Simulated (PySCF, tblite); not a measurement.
# C2H12B2N2O: geometry, infrared bands and NMR shifts

Wanted: the infrared bands and NMR shifts of C2H12B2N2O (`CNBCO[BH2-][NH3+]`), by calculation.

Computed with tblite 0.8.0 and PySCF 2.14.0, with density-fitted response routines of our own, on a single molecule in the gas phase. Atoms count from 0, in the outputs and in this text.

## 1. Starting geometry

19 atoms, charge 0, multiplicity 1; geometry from: force field or distance geometry start.

Bonds of the start (Å): C0–N1 1.44, N1–B2 1.55, B2–C3 1.60, C3–O4 1.38, O4–B5 1.47, B5–N6 1.56, C0–H7 1.10, C0–H8 1.12, C0–H9 1.12, N1–H10 1.05, B2–H11 1.20, C3–H12 1.10, C3–H13 1.11, B5–H14 1.17, B5–H15 1.20, N6–H16 1.04, N6–H17 1.02, N6–H18 1.05.

## 2. Geometry optimisation with GFN2-xTB

The job: settings as JSON, then the geometry in Å.

```
{"job": {"kind": "relax", "xc": "GFN2-xTB", "basis": "xTB"}, "charge": 0, "multiplicity": 1}
C     -2.778600     0.653000     0.415900
N     -2.391100    -0.716500     0.206400
B     -0.892700    -0.949400     0.525000
C      0.032800    -0.916100    -0.782200
O      1.345500    -0.839000    -0.372400
B      1.530200     0.402100     0.392600
N      3.074000     0.531500     0.534900
H     -2.436200     1.092200     1.368200
H     -2.387400     1.302900    -0.413500
H     -3.900200     0.661400     0.431900
H     -2.592600    -0.934900    -0.804900
H     -0.584200    -1.650100     1.443600
H     -0.269700    -0.004000    -1.309200
H     -0.108300    -1.809100    -1.419700
H      0.978000     0.300300     1.423900
H      1.162100     1.358300    -0.240200
H      3.423400     0.808100    -0.405400
H      3.344500     1.156500     1.298500
H      3.440700    -0.437800     0.729300
```

The run is started by

```sh
> OMP_NUM_THREADS=1 python probes_run.py task.json out
```

One launch serves the whole session: the jobs run in the order shown.

The log of the run:

```text
step      E/eV     max force
  0    -618.97862    3.036
  1    -619.32590    2.079
  2    -619.49300    1.115
  3    -619.55730    0.644
  4    -619.60802    0.469
  5    -619.63189    0.538
  6    -619.66767    0.523
  7    -619.69810    0.584
  8    -619.73264    0.520
  9    -619.76386    0.540
 10    -619.79775    0.595
 11    -619.82842    0.605
 12    -619.85696    0.495
 13    -619.88646    0.429
 14    -619.91816    0.505
 15    -619.95264    0.554
 16    -619.99024    0.606
 17    -620.02943    0.614
 18    -620.07072    0.624
 19    -620.11345    0.640
 20    -620.15830    0.638
 21    -620.20794    0.654
 22    -620.24114    0.739
 23    -620.29454    0.449
 24    -620.33715    0.404
 25    -620.37977    0.461
 26    -620.40319    0.397
 27    -620.42771    0.317
 28    -620.44688    0.257
 29    -620.46561    0.371
 30    -620.48377    0.473
 31    -620.50114    0.358
 32    -620.51873    0.242
 33    -620.52900    0.204
 34    -620.53864    0.212
 35    -620.54832    0.232
 36    -620.55853    0.237
 37    -620.56940    0.251
 38    -620.58276    0.262
 39    -620.59967    0.293
 40    -620.61938    0.326
 41    -620.63728    0.350
 42    -620.65090    0.330
 43    -620.66163    0.208
 44    -620.67059    0.216
 45    -620.67750    0.197
 46    -620.68322    0.178
 47    -620.68780    0.187
 48    -620.69006    0.113
 49    -620.69169    0.087
 50    -620.69292    0.087
 51    -620.69466    0.079
 52    -620.69593    0.074
 53    -620.69741    0.077
 54    -620.69874    0.094
 55    -620.70025    0.085
 56    -620.70181    0.083
 57    -620.70329    0.087
 58    -620.70454    0.083
 59    -620.70557    0.072
 60    -620.70651    0.064
 61    -620.70742    0.106
 62    -620.70833    0.098
 63    -620.70922    0.076
 64    -620.71017    0.088
 65    -620.71143    0.093
 66    -620.71312    0.129
 67    -620.71499    0.127
 68    -620.71644    0.068
 69    -620.71730    0.054
 70    -620.71791    0.054
 71    -620.71850    0.058
 72    -620.71910    0.060
 73    -620.71966    0.061
 74    -620.72016    0.054
 75    -620.72066    0.045
 76    -620.72121    0.060
 77    -620.72180    0.047
 78    -620.72227    0.043
 79    -620.72266    0.049
 80    -620.72305    0.053
 81    -620.72370    0.068
 82    -620.72460    0.078
 83    -620.72574    0.088
 84    -620.72683    0.080
 85    -620.72768    0.052
 86    -620.72821    0.056
 87    -620.72860    0.041
 88    -620.72890    0.062
 89    -620.72933    0.054
 90    -620.72992    0.056
 91    -620.73063    0.049
 92    -620.73098    0.042
 93    -620.73126    0.045
 94    -620.73162    0.048
 95    -620.73205    0.055
 96    -620.73262    0.066
 97    -620.73319    0.087
 98    -620.73393    0.076
 99    -620.73469    0.116
100    -620.73649    0.115
101    -620.73709    0.226
102    -620.74133    0.117
103    -620.74411    0.187
104    -620.74643    0.167
105    -620.75185    0.156
106    -620.72545    0.805
107    -620.75792    0.177
108    -620.76244    0.183
109    -620.76695    0.504
110    -620.77904    0.153
111    -620.78575    0.191
112    -620.77715    0.549
113    -620.79564    0.103
114    -620.79864    0.136
115    -620.80177    0.300
116    -620.80548    0.133
117    -620.80764    0.119
118    -620.81162    0.177
119    -620.81448    0.146
120    -620.81769    0.153
121    -620.82161    0.113
122    -620.82476    0.137
123    -620.82623    0.114
124    -620.82809    0.137
125    -620.83032    0.122
126    -620.83173    0.104
127    -620.83306    0.100
128    -620.83459    0.102
129    -620.83669    0.107
130    -620.83876    0.098
131    -620.84059    0.134
132    -620.84208    0.089
133    -620.84347    0.082
134    -620.84467    0.074
135    -620.84566    0.069
136    -620.84657    0.062
137    -620.84730    0.043
138    -620.84787    0.056
139    -620.84830    0.041
140    -620.84865    0.035
141    -620.84902    0.037
142    -620.84933    0.040
143    -620.84964    0.033
144    -620.84982    0.026
145    -620.84993    0.022
146    -620.85003    0.025
147    -620.85014    0.025
148    -620.85026    0.024
149    -620.85037    0.022
150    -620.85049    0.028
151    -620.85063    0.030
152    -620.85084    0.037
153    -620.85115    0.042
154    -620.85158    0.056
155    -620.85212    0.062
156    -620.85274    0.065
157    -620.85323    0.095
158    -620.85403    0.057
159    -620.85475    0.057
160    -620.85556    0.064
161    -620.85641    0.064
162    -620.85722    0.068
163    -620.85561    0.267
164    -620.85670    0.227
165    -620.85712    0.203
166    -620.85947    0.048
167    -620.86027    0.084
168    -620.86117    0.203
169    -620.86367    0.114
170    -620.86713    0.192
171    -620.86832    0.196
172    -620.87148    0.162
173    -620.87290    0.204
174    -620.87599    0.145
175    -620.88051    0.224
176    -620.88567    0.201
177    -620.89063    0.137
178    -620.88465    0.349
179    -620.89542    0.222
180    -620.89796    0.137
181    -620.90250    0.128
182    -620.90022    0.456
183    -620.91233    0.193
184    -620.91553    0.206
185    -620.92490    0.279
186    -620.93202    0.204
187    -620.94194    0.242
188    -620.94603    0.205
189    -620.94587    0.348
190    -620.95430    0.195
191    -620.95694    0.192
192    -620.96150    0.213
193    -620.96654    0.185
194    -620.96925    0.174
195    -620.97177    0.126
196    -620.97415    0.138
197    -620.97505    0.105
198    -620.97594    0.092
199    -620.97686    0.067
200    -620.97759    0.122
201    -620.97841    0.092
202    -620.97941    0.114
203    -620.98043    0.126
204    -620.98155    0.086
205    -620.98295    0.109
206    -620.98485    0.123
207    -620.98734    0.153
208    -620.98994    0.121
209    -620.99186    0.101
210    -620.99296    0.080
211    -620.99368    0.068
212    -620.99430    0.063
213    -620.99482    0.043
214    -620.99520    0.053
215    -620.99561    0.060
216    -620.99614    0.069
217    -620.99683    0.064
218    -620.99751    0.051
219    -620.99809    0.056
220    -620.99847    0.047
221    -620.99871    0.034
222    -620.99887    0.037
223    -620.99900    0.026
224    -620.99913    0.028
225    -620.99924    0.023
226    -620.99933    0.022
227    -620.99941    0.021
228    -620.99951    0.029
229    -620.99965    0.030
230    -620.99981    0.029
231    -621.00001    0.028
232    -621.00025    0.038
233    -621.00057    0.047
234    -621.00092    0.049
235    -621.00120    0.037
236    -621.00136    0.027
237    -621.00148    0.025
238    -621.00159    0.022
239    -621.00171    0.021
240    -621.00181    0.026
241    -621.00193    0.027
242    -621.00208    0.030
243    -621.00232    0.041
244    -621.00265    0.049
245    -621.00300    0.047
246    -621.00329    0.031
247    -621.00347    0.037
248    -621.00365    0.038
249    -621.00381    0.034
250    -621.00408    0.037
251    -621.00429    0.048
252    -621.00463    0.051
253    -621.00494    0.054
254    -621.00520    0.037
255    -621.00534    0.029
256    -621.00541    0.014
257    -621.00545    0.019
258    -621.00546    0.016
259    -621.00549    0.009
```

Step by step: (not every step is listed)

```csv
step,energy from step 0 (eV),largest force (eV/Å)
0,0.0000,3.0357
1,-0.3473,2.0785
2,-0.5144,1.1146
3,-0.5787,0.6439
4,-0.6294,0.4686
5,-0.6533,0.5382
6,-0.6891,0.5230
7,-0.7195,0.5838
8,-0.7540,0.5205
32,-1.5401,0.2418
56,-1.7232,0.0835
80,-1.7444,0.0529
104,-1.7678,0.1667
128,-1.8560,0.1018
152,-1.8722,0.0371
176,-1.9071,0.2012
200,-1.9990,0.1219
224,-2.0205,0.0277
248,-2.0250,0.0376
254,-2.0266,0.0372
255,-2.0267,0.0286
256,-2.0268,0.0142
257,-2.0268,0.0193
258,-2.0268,0.0159
259,-2.0269,0.0092
```

Distances of close pairs at the start and the end, largest changes first:

```csv
bond,before (Å),after (Å),change (Å)
B5–N6,1.556,1.838,+0.283
N1–B2,1.550,1.372,-0.177
O4–B5,1.470,1.392,-0.077
C3–O4,1.377,1.424,+0.047
N6–H18,1.054,1.012,-0.043
N1–H10,1.054,1.013,-0.041
C0–H8,1.124,1.094,-0.030
N6–H16,1.041,1.012,-0.029
```

The end geometry stands in the next job.

## 3. Harmonic vibrations with GFN2-xTB

The job: settings as JSON, then the geometry in Å.

```
{"job": {"kind": "ir", "xc": "GFN2-xTB", "basis": "xTB"}, "charge": 0, "multiplicity": 1}
C     -3.193392     0.490467     0.441054
N     -1.825951     0.038759     0.490211
B     -1.255141    -1.086184    -0.049915
C      0.312116    -1.296898     0.197209
O      0.926499    -0.221964     0.900769
B      1.414959     0.883550     0.209316
N      3.146676     0.404887    -0.179769
H     -3.783082    -0.208784    -0.149018
H     -3.623481     0.548601     1.445791
H     -3.262185     1.481380    -0.016939
H     -1.212648     0.667472     0.995509
H     -1.892212    -1.862775    -0.656172
H      0.833511    -1.474273    -0.756890
H      0.483459    -2.197836     0.804549
H      1.601365     1.811061     0.925671
H      1.000673     1.115037    -0.886716
H      3.113252    -0.394481    -0.798670
H      3.654210     1.170379    -0.601931
H      3.551568     0.140851     0.708807
```

The log of the run:

```text
mode    cm-1     km/mol
  1      28.2     12.86
  2      76.3     15.16
  3      92.4      7.20
  4     103.8      9.61
  5     141.6      9.90
  6     169.1      0.49
  7     177.8      1.75
  8     230.9     31.45
  9     302.7     99.20
 10     357.5     91.79
 11     371.7     19.80
 12     518.0     23.16
 13     552.8     17.68
 14     596.0     59.44
 15     614.9     29.68
 16     801.6      4.63
 17     805.4     56.65
 18     859.0     69.50
 19     888.4     49.92
 20     925.8     30.15
 21     973.1      8.13
 22     989.1     35.68
 23    1037.1    200.40
 24    1092.9     17.22
 25    1101.0    387.34
 26    1110.3      7.70
 27    1113.0     88.28
 28    1132.0     33.04
 29    1215.5     85.68
 30    1231.4    126.78
 31    1292.6      6.96
 32    1309.6      9.49
 33    1410.7     13.85
 34    1468.1     16.00
 35    1482.8      4.83
 36    1485.9     25.57
 37    1494.6     39.93
 38    1510.0     44.53
 39    1528.9    157.87
 40    2400.1    255.50
 41    2481.7    253.03
 42    2602.6    190.38
 43    2821.0    114.35
 44    2871.2     88.11
 45    2934.3     53.41
 46    2959.0     65.51
 47    3028.2     30.18
 48    3390.4      1.57
 49    3438.2      6.92
 50    3479.6     10.18
 51    3488.5      7.20
```

The strongest bands and the atoms that carry them (share of the mass-weighted mode):

```csv
cm⁻¹,km/mol,atoms
1037,200.4,"H15 42 %, H14 37 %"
1101,387.3,"H18 29 %, H16 27 %, H17 23 %, N6 12 %"
1231,126.8,"H13 30 %, H12 29 %, H14 12 %"
1529,157.9,"N1 40 %, B2 27 %"
2400,255.5,H15 93 %
2482,253.0,H14 93 %
2603,190.4,H11 92 %
2821,114.3,"H12 82 %, H13 10 %"
```

## 4. Shielding tensors: PBE0/pcSseg-1

The job, as its differences from that of step 3:

```diff
@@ -1,2 +1,2 @@
-{"job": {"kind": "ir", "xc": "GFN2-xTB", "basis": "xTB"}, "charge": 0, "multiplicity": 1}
+{"job": {"kind": "nmr", "xc": "PBE0", "basis": "pcSseg-1"}, "charge": 0, "multiplicity": 1}
 C     -3.193392     0.490467     0.441054
```

Level: GIAO PBE0/pcSseg-1 NMR shielding, non-relativistic, gas phase.

The log of the run:

```text
coarse grid: 15000 points
cycle   1  E = -317.3609408173  dE =  5.764e-01  |g| = 7.024e-01  |ddm| = 3.495e+00
cycle   2  E = -317.2444382760  dE =  1.165e-01  |g| = 1.069e+00  |ddm| = 2.081e+00
cycle   3  E = -317.4691319177  dE = -2.247e-01  |g| = 1.328e-01  |ddm| = 1.490e+00
cycle   4  E = -317.4724827190  dE = -3.351e-03  |g| = 3.766e-02  |ddm| = 1.208e-01
cycle   5  E = -317.4727827726  dE = -3.001e-04  |g| = 1.345e-02  |ddm| = 3.681e-02
cycle   6  E = -317.4728186867  dE = -3.591e-05  |g| = 3.556e-03  |ddm| = 1.002e-02
cycle   7  E = -317.4728213081  dE = -2.621e-06  |g| = 8.583e-04  |ddm| = 3.051e-03
final grid: 142488 points
cycle   8  E = -317.5157842712  dE = -4.927e-05  |g| = 1.127e-02  |ddm| = 2.787e-02
cycle   9  E = -317.5157656478  dE =  1.862e-05  |g| = 1.527e-02  |ddm| = 1.683e-02
cycle  10  E = -317.5158102336  dE = -4.459e-05  |g| = 1.682e-03  |ddm| = 1.011e-02
cycle  11  E = -317.5158108405  dE = -6.069e-07  |g| = 2.552e-04  |ddm| = 1.936e-03
cycle  12  E = -317.5158108519  dE = -1.146e-08  |g| = 9.550e-05  |ddm| = 2.553e-04
cycle  13  E = -317.5158108538  dE = -1.888e-09  |g| = 2.334e-05  |ddm| = 7.383e-05
cycle  14  E = -317.5158108539  dE = -9.936e-11  |g| = 8.882e-06  |ddm| = 2.314e-05
converged SCF energy = -317.5158108539

GIAO shielding tensors (ppm)
atom      isotropic    diamagn.    paramagn.     s11        s22        s33       span
  0 C      149.444     239.822     -90.378    128.739    133.875    185.719     56.979
  1 N      138.722     325.431    -186.709     21.229    166.629    228.307    207.079
  2 B       61.761     197.727    -135.966     21.354     52.104    111.826     90.472
  3 C      118.834     248.430    -129.595     87.595     98.953    169.955     82.360
  4 O      290.656     399.362    -108.706    204.579    314.867    352.522    147.944
  5 B       97.889     195.556     -97.667     83.489     99.066    111.111     27.622
  6 N      222.558     319.348     -96.790    198.983    221.098    247.593     48.610
  7 H       28.460      26.992       1.467     24.976     27.305     33.099      8.123
  8 H       28.549      25.905       2.644     23.859     26.607     35.181     11.321
  9 H       28.545      27.571       0.974     23.824     26.985     34.827     11.003
 10 H       26.547      36.712     -10.165     19.470     28.198     31.973     12.503
 11 H       26.874      32.043      -5.168     25.660     26.983     27.981      2.321
 12 H       28.364      33.165      -4.801     23.423     28.217     33.453     10.029
 13 H       27.906      30.995      -3.089     23.886     26.407     33.426      9.540
 14 H       28.237      33.804      -5.567     24.251     29.559     30.902      6.652
 15 H       28.542      34.729      -6.188     24.573     29.837     31.215      6.642
 16 H       29.103      31.607      -2.504     22.626     27.514     37.170     14.544
 17 H       30.172      29.158       1.014     24.729     25.266     40.522     15.793
 18 H       30.023      30.086      -0.063     25.174     26.596     38.299     13.126
```

It took 26 s on 1 thread of Arm Neoverse V1, shared host; peak memory 0.85 GiB.

The references, computed at this level on geometries of the same kind, shield at (ppm): 1H TMS 31.72, 13C TMS 186.9, 15N NH3 267.7, 17O H2O 336.1, 11B BF3·OEt2 100.1. Their shielding less the atom's gives the shift. The references are single molecules in the gas phase, so shifts against H2O, NH3, PH3, H3PO4 or CFCl3 are not on the usual liquid scales and can be off by tens of ppm. Atoms listed in one row are averaged.

```csv
atoms,environment,σ (ppm),δ (ppm),δ scaled to CDCl3
C3,sp3 CH2 bonded to B and O,118.8,68.1,64.5
C0,methyl carbon bonded to N,149.4,37.5,34.7
H10,"hydrogen on a nitrogen bonded to C, B",26.55,5.17,–
H11,"hydrogen on a boron bonded to C, N",26.87,4.84,–
"H12, H13",hydrogen on an sp3 CH2 bonded to B and O,28.14,3.58,3.48
"H14, H15","hydrogen on a boron bonded to N, O",28.39,3.33,–
"H7, H8, H9",hydrogen on a methyl carbon bonded to N,28.52,3.20,3.12
"H16, H17, H18",hydrogen on a donor nitrogen of a Lewis adduct,29.77,1.95,–
N1,"nitrogen bonded to C, B, H",138.7,129.0,–
N6,donor nitrogen of a Lewis adduct,222.6,45.2,–
B2,"boron bonded to C, N, H",61.8,38.3,–
B5,"boron bonded to N, O, 2 H",97.9,2.2,–
O4,"oxygen bonded to C, B",290.7,45.4,–
```

The scaled column applies a straight-line fit of computed shieldings to shifts measured in CDCl3 (root-mean-square error 0.16 ppm for H, 1.9 ppm for C).

Charges from the same density, by scheme (e):

```csv
atoms,Mulliken,IAO,Hirshfeld,ESP fit
C0,-0.08,-0.30,-0.06,-0.22
N1,-0.50,-0.34,-0.16,-0.24
B2,0.26,0.09,0.11,0.14
C3,-0.11,-0.19,-0.07,-0.19
O4,-0.58,-0.46,-0.21,-0.46
B5,0.26,-0.01,0.03,0.50
N6,-0.40,-0.49,-0.12,-0.67
```

Mayer bond orders: C0–N1 0.97, N1–B2 1.41, B2–C3 0.97, C3–O4 0.88, O4–B5 1.00, B5–N6 0.42.

## 5. Results

| quantity | value |
| --- | --- |
| strongest single infrared mode (GFN2-xTB) | 1101 cm⁻¹, 387 km/mol |
| zero-point energy (GFN2-xTB) | 97.9 kcal/mol |
| 13C shifts against TMS (PBE0/pcSseg-1) | 68.1, 37.5 ppm |
| 1H shifts against TMS (PBE0/pcSseg-1, means over atoms taken as alike) | 5.17, 4.84, 3.58, 3.33, 3.20, 1.95 ppm |
| 15N shifts against NH3 (PBE0/pcSseg-1) | 129.0, 45.2 ppm |
| 11B shifts against BF3·OEt2 (PBE0/pcSseg-1) | 38.3, 2.2 ppm |
| 17O shifts against H2O (PBE0/pcSseg-1) | 45.4 ppm |

What this shows: Over 259 steps the energy fell by 2.027 eV; of the close pairs, B5–N6 changed most, 1.556 to 1.838 Å. No mode is imaginary among the 51: a minimum at this level. The strongest single mode, at 1101 cm⁻¹, is spread over several atoms, H18, H16, H17, N6 among them. Unscaled tight-binding wavenumbers are off by several per cent, some by more. Its intensities can rank the bands wrongly. At PBE0/pcSseg-1: The widest tensor belongs to N1: span 207 ppm, with a paramagnetic part of -187 ppm.
